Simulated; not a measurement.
# ScPd: the cost of one run

Program: an electronic-structure code. Level of theory: DFT PBEsol, scalar-relativistic, plane waves, PAW. These are calculated values, not measurements.

1 further run of the same task is left out (set aside as unsound or not needed). Runs told in other sessions of the task aren't counted.

### Step 1. Starting point

The structure is hexagonal, space group P6_3/mmc (No. 194). The conventional cell has a = 4.255 Å, b = 4.255 Å, c = 5.643 Å, α = 90.00°, β = 90.00°, γ = 120.00°. Bi (site symmetry -6m2) has 6 Pd at 2.83 Å in its first shell of neighbours. Pd (site symmetry -3m) is surrounded by 2 Pd at 2.82 Å and 6 Bi at 2.83 Å.

Coordinates:

```
CELL_PARAMETERS angstrom
4.25456 0.00000 0.00000
-2.12728 3.68455 0.00000
0.00000 0.00000 5.64250
ATOMIC_POSITIONS crystal
Bi 0.33333 0.66667 0.25000
Bi 0.66667 0.33333 0.75000
Pd 0.00000 0.00000 0.00000
Pd 0.00000 0.00000 0.50000
```

This cell was relaxed beforehand with the same method: volume 22.11 Å³/atom, gap on the mesh none (metal).

### Step 2. Swap Bi → Sc

The start of ScPd: fractional positions of relaxed BiPd, cell scaled by 1.052, a guess from tabulated radii.

### Step 3. A first look at the start (ScPd)

input.yaml

```yaml
crystal:
  lattice:
    - [4.4753397127, 0.0, 0.0]
    - [-2.2376698564, 3.8757578818, 0.0]
    - [0.0, 0.0, 5.9353091625]
  atoms:
    - { symbol: Sc, position: [0.3333333333, 0.6666666667, 0.25] }
    - { symbol: Sc, position: [0.6666666667, 0.3333333333, 0.75] }
    - { symbol: Pd, position: [0.0, 0.0, 0.0] }
    - { symbol: Pd, position: [0.0, 0.0, 0.5] }
basis:
  ecutwfc: 420
kpoints:
  mp_grid: { grid: [6, 6, 4] }
hamiltonian:
  xc: pbesol
scf:
  occupations: { method: gaussian, width: 0.1 }
output:
  forces: true
  stress: true
  eigenvalues: true
```

Command:

```console
dft run input.yaml --threads 1 --pin off --max-ram 2560MiB --backend cpu --events-out ev --progress --plain --runs-dir out
```

**Question.** How long does this run take on 1 thread of Arm Neoverse V1, shared host, and how much memory does it need?

About 4.2 s, with a peak of 0.37 GiB.
